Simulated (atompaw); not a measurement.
# A PAW (atompaw) potential for terbium, from input to tests

Aim: build the potential from the settings below, then test how well it stands in for the atom: scattering, ghost states and the plane-wave cutoff that it needs.

The numbers are computed with atompaw 4.2.0.5 (PBE, scalar-relativistic, spin-unpolarised reference atom).

**1. The atom and the settings**

Typed settings, in words:

| Property | Result |
| --- | --- |
| element | terbium (Tb, Z = 65) |
| type | PAW |
| frozen core | [Kr] 4d10 |
| valence charge | 19 |
| reference configuration | 4f9 5s2 5p6 5d0 6s1.75 6p0.25 |
| partial waves | 5s (bound): rc 2.00 bohr; 6s (bound): rc 3.00 bohr; 5p (bound): rc 1.70 bohr; 6p (bound): rc 3.00 bohr; 5d (bound, empty): rc 3.00 bohr; 5d channel at 0.9 Ry: rc 3.00 bohr; 4f (bound): rc 0.75 bohr; 4f channel at 1.35 Ry: rc 0.75 bohr |
| local potential | troulliermartins scheme with l = 4 at 0 Ry, radius 2.80 bohr |
| core correction | smooth core density matched at 1.65 bohr |
| augmentation charge | sinc compensation charge, radius 2.20 bohr; PAW radius 3.00 bohr; waves and projectors: custom polynom vanderbiltortho |

An earlier all-electron run gives the scale for the radii.

All-electron outer shells of the reference configuration (PBE, scalar-relativistic, ld1.x):

```tsv
shell	level (eV)	outermost node (bohr)	outermost maximum (bohr)
4p	-280.72	0.28	0.53
4d	-147.28	0.26	0.55
5s	-47.86	0.64	1.18
5p	-25.20	0.69	1.35
6s	-3.91	1.60	3.49
4f	-3.39	–	0.56
5d	-1.57	0.78	2.12
6p	-1.34	1.95	4.83
```

**2. Generation**

The input, Tb.input:

```
Tb 65
GGA-PBE scalarrelativistic loggrid 2001 logderivrange -6 5 276
6 6 5 4 0 0
6 0 1.75
6 1 0.25
5 2 0
4 3 9
0 0 0
c
c
c
c
v
v
c
c
c
v
v
c
c
v
v
3
3.00 2.20 2.80 1.65
n
n
y
0.9
n
y
1.35
n
custom polynom vanderbiltortho sinc
4 0 troulliermartins
2.00
3.00
1.70
3.00
3.00
3.00
0.75
0.75
PWSCFOUT
UPFDX 0.0125d0 UPFXMIN -7.d0 UPFZMESH 65.d0
END
```

Launch:

```sh
atompaw < Tb.input > Tb.log
```

Output in the file Tb (summary file):

```text
 Completed calculations for Tb (AE)

 Exchange-correlation type: GGA, Perdew-Burke-Ernzerhof

 Radial integration grid is logarithmic 
 r0 =   1.0423744E-04 h =   6.7754336E-03   n =      2001 rmax =   8.0000000E+01

 Scalar relativistic calculation

 AEatom converged in 194 iterations
   nz     =  65.00
   delta  =       6.486433921410E-15

 All Electron Orbital energies:         
  n  l      occupancy      energy
  1  0      2.0000000E+00 -3.8118329E+03
  2  0      2.0000000E+00 -6.3189744E+02
  3  0      2.0000000E+00 -1.4017148E+02
  4  0      2.0000000E+00 -2.7782187E+01
  5  0      2.0000000E+00 -3.5176932E+00
  6  0      1.7500000E+00 -2.8780335E-01
  2  1      6.0000000E+00 -5.6145505E+02
  3  1      6.0000000E+00 -1.1845156E+02
  4  1      6.0000000E+00 -2.0633081E+01
  5  1      6.0000000E+00 -1.8523952E+00
  6  1      2.5000000E-01 -9.8678343E-02
  3  2      1.0000000E+01 -9.0170618E+01
  4  2      1.0000000E+01 -1.0824961E+01
  5  2      0.0000000E+00 -1.1526776E-01
  4  3      9.0000000E+00 -2.4943729E-01

 Total energy
   Total                    :   -23417.83513925995794

 ---
 Completed calculations for Tb (SC)

 Exchange-correlation type: GGA, Perdew-Burke-Ernzerhof

 Radial integration grid is logarithmic 
 r0 =   1.0423744E-04 h =   6.7754336E-03   n =      2001 rmax =   8.0000000E+01

 Scalar relativistic calculation

 SCatom converged in   4 iterations
   nz     =  65.00
   delta  =       1.584265215248E-14

 Valence Electron Orbital energies:         
  n  l      occupancy      energy
   5  0      2.0000000E+00 -3.5176932E+00
   6  0      1.7500000E+00 -2.8780335E-01
   5  1      6.0000000E+00 -1.8523952E+00
   6  1      2.5000000E-01 -9.8678343E-02
   5  2      0.0000000E+00 -1.1526776E-01
   4  3      9.0000000E+00 -2.4943728E-01

 Total energy
   Total                    :   -23417.83513925855004
   Valence                  :     -728.41146139290299

 PAW parameters: 
       lmax =            3
         rc =    3.0122384962349251     
        irc =         1517
   rc_shape =    2.2056028872107167     
    rc_vloc =    2.8148999727821868     
    rc_core =    1.6593353364383019     
   Vloc: Norm-conserving Troullier-Martins with l= 4;e=   0.0000E+00
   Projector type: polynomial pseudization + Vanderbilt ortho.
   Sinc^2 compensation charge shape zeroed at   2.2056E+00

 Number of basis functions     8
 No.   n  nodes  l      Energy         Cp coeff         Occ
  1    5    4    0   -0.3517693E+01  0.2005025E+01  0.2000000E+01
  2    6    5    0   -0.2878034E+00  0.9610672E+01  0.1750000E+01
  3    5    3    1   -0.1852395E+01 -0.3492979E+01  0.6000000E+01
  4    6    4    1   -0.9867834E-01  0.4232318E+02  0.2500000E+00
  5    5    2    2   -0.1152678E+00 -0.8204328E+01  0.0000000E+00
  6  999    3    2    0.9000000E+00 -0.1646710E+00  0.0000000E+00
  7    4    0    3   -0.2494373E+00 -0.4061678E+01  0.9000000E+01
  8  999    1    3    0.1350000E+01 -0.2288491E+02  0.0000000E+00

 Eigenvalues of overlap operator (in the basis of projectors):
    1        2.84741554E-01
    2        3.53990219E-01
    3        5.69623850E-01
    4        1.53177158E+00
    5        4.25338531E+01
    6        1.10956271E+02
    7        7.70476421E+02
    8        2.94165294E+03

 Orbital leakage outside PAW augmentation regions
   orb  is_core?  %out_of_sphere
   1 0    T           0.00
   2 0    T           0.00
   3 0    T           0.00
   4 0    T           0.00
   5 0    F           0.29
   6 0    F          77.64
   2 1    T           0.00
   3 1    T           0.00
   4 1    T           0.00
   5 1    F           1.98
   6 1    F          94.37
   3 2    T           0.00
   4 2    T           0.00
   5 2    F          48.93
   4 3    F           1.04

 Summary of PAW energies
   Total valence energy     :   -728.41145938909312
   Smooth energy            :    196.59844335532267
   One center               :   -925.00990274441574
   Smooth kinetic           :    220.78257396640805
   Vloc energy              :     -2.44128102358292
   Smooth exch-corr         :    -26.95486651442318
   One-center xc            :   -484.75891819621444
```

Wall time 97 s (1 thread of Intel Xeon 6975P-C, shared host).

Partial waves on a coarse radial grid (AE all-electron, PS pseudo):

```
r (bohr)    5d AE   5d PS
   0.115   0.1340  0.0003
   0.231   0.0383  0.0023
   0.346  -0.1440  0.0077
   0.462  -0.2165  0.0178
   0.577  -0.1800  0.0337
   0.692  -0.0858  0.0558
   0.808   0.0280  0.0847
   0.923   0.1382  0.1196
   1.038   0.2361  0.1598
   1.154   0.3190  0.2046
   1.269   0.3856  0.2517
   1.385   0.4383  0.3001
   1.500   0.4778  0.3471
   1.615   0.5068  0.3914
   1.731   0.5271  0.4316
   1.846   0.5401  0.4657
   1.962   0.5475  0.4933
   2.077   0.5503  0.5136
   2.192   0.5496  0.5268
   2.308   0.5461  0.5335
   2.423   0.5405  0.5345
   2.538   0.5334  0.5310
   2.654   0.5250  0.5243
   2.769   0.5159  0.5158
   2.885   0.5060  0.5060
   3.000   0.4959  0.4959
```

**3. Does it scatter like the atom?**

Taken from the files of the generation run. The phase is arctan(r·u′/u) with u = r·R, unwrapped, with energies in Ry. A pole is an energy at which the radial function vanishes at the test radius. The pseudo phase is shifted by a multiple of π to meet the all-electron one at the reference energy. Levels narrower than the energy grid can be missing from the poles. The last column is the largest difference on the grid between −1 and +1 Ry.

| channel | radius (bohr) | reference (Ry) | poles AE | poles PS | window around the reference with phases within 0.05 rad (Ry) | largest difference near zero (rad) |
| --- | --- | --- | --- | --- | --- | --- |
| s | 3.01 | -0.29 | -3.48, 2.15 | -3.48, 2.01 | below 3.0 | 0.007 |
| p | 3.01 | -0.10 | -1.73, 3.42 | -1.73, 2.37 | below 0.6 | 0.131 |
| d | 3.01 | -0.12 | 0.61 | 0.61 | the whole range | 0.000 |
| f | 3.01 | -0.25 | -0.21, 3.29 | -0.21, 3.27 | below 4.7 | 0.000 |

Phases (rad) along the scan:

```csv
E (Ry),p AE,p PS,f AE,f PS
-6.00,1.427,1.426,1.442,1.442
-5.52,1.420,1.419,1.437,1.437
-5.04,1.411,1.410,1.432,1.432
-4.56,1.401,1.400,1.425,1.425
-4.08,1.388,1.387,1.418,1.418
-3.60,1.371,1.370,1.410,1.410
-3.12,1.347,1.345,1.400,1.400
-2.64,1.302,1.299,1.388,1.388
-2.16,1.120,1.117,1.373,1.373
-1.68,-1.618,-1.619,1.354,1.354
-1.20,-1.777,-1.778,1.327,1.327
-0.72,-1.860,-1.861,1.282,1.282
-0.24,-1.970,-1.970,-1.385,-1.385
0.24,-2.195,-2.197,-1.925,-1.925
0.72,-2.876,-2.942,-2.091,-2.091
1.20,-3.984,-4.112,-2.547,-2.547
1.68,-4.395,-4.498,-3.786,-3.786
2.16,-4.550,-4.660,-4.392,-4.392
2.64,-4.632,-4.776,-4.586,-4.588
3.12,-4.686,-4.924,-4.685,-4.688
3.60,-4.727,-5.321,-4.755,-4.760
4.08,-4.764,-6.913,-4.822,-4.833
4.56,-4.801,-7.503,-4.907,-4.938
```

**4. Plane-wave convergence, by spherical Bessel functions**

This step uses the generator's waves and projectors in a separate script. Basis: spherical Bessel functions vanishing at 20 bohr, q² up to the cutoff; potential fixed at the reference.

All-electron valence levels (Ry): 5s -3.5177, 6s -0.2878, 5p -1.8524, 6p -0.0987, 5d -0.1153, 4f -0.2494. The lowest levels of each channel (Ry) by cutoff; the last column sums, over occupied levels, occupation times the distance from the level at 400 Ry. A positive value at high cutoff is not a bound level.

| cutoff (Ry) | s #1 | s #2 | p #1 | p #2 | d #1 | f #1 | Σ f·Δε (mRy) |
| --- | --- | --- | --- | --- | --- | --- | --- |
| 8 | -3.4948 | -0.2877 | -1.5235 | -0.0985 | -0.1132 | 0.0821 | 4997.2 |
| 15 | -3.5172 | -0.2878 | -1.8498 | -0.0986 | -0.1151 | 0.0821 | 2994.2 |
| 25 | -3.5177 | -0.2878 | -1.8520 | -0.0986 | -0.1153 | 0.0821 | 2979.9 |
| 40 | -3.5177 | -0.2878 | -1.8524 | -0.0986 | -0.1153 | 0.0821 | 2977.4 |
| 55 | -3.5177 | -0.2878 | -1.8524 | -0.0986 | -0.1153 | 0.0821 | 2977.4 |
| 90 | -3.5177 | -0.2878 | -1.8524 | -0.0986 | -0.1153 | 0.0821 | 2977.2 |
| 120 | -3.5177 | -0.2878 | -1.8524 | -0.0986 | -0.1153 | 0.0819 | 2976.0 |
| 180 | -3.5177 | -0.2878 | -1.8524 | -0.0986 | -0.1153 | -0.2136 | 316.3 |
| 260 | -3.5177 | -0.2878 | -1.8524 | -0.0986 | -0.1153 | -0.2401 | 77.5 |
| 400 | -3.5177 | -0.2878 | -1.8524 | -0.0986 | -0.1153 | -0.2487 | 0.0 |

The sum stays within 10 mRy only somewhere over 300 Ry and within 1 mRy only somewhere over 300 Ry. The sum leaves out empty levels, which can need more. Ghost test: no level below the all-electron spectrum of its channel (s, p, d, f tested).

**5. Outcome**

| quantity | value |
| --- | --- |
| cutoffs for 10 and 1 mRy, occupied levels | over 300 Ry and over 300 Ry |
| bound ghosts | none found |
| largest phase difference near zero energy, channels read | 0.131 rad |
| lowest eigenvalue of the overlap (Bessel basis) | 0.473 (s) |
| share of valence orbitals outside the PAW sphere | 5s 0 %, 6s 78 %, 5p 2 %, 6p 94 %, 5d 49 %, 4f 1 % |
| UPF file | written |

**Reading.** The potential is very hard: the looser tolerance needs over 300 Ry. The slowest occupied level is 4f: taken alone it needs over 300 Ry to come within 1 mRy, against 18 Ry for 5p. It is free of bound ghosts as far as tested. Near zero energy the largest phase difference among the channels read is 0.13 rad, in the p channel. These are tests on the free atom; a crystal test is still owed.
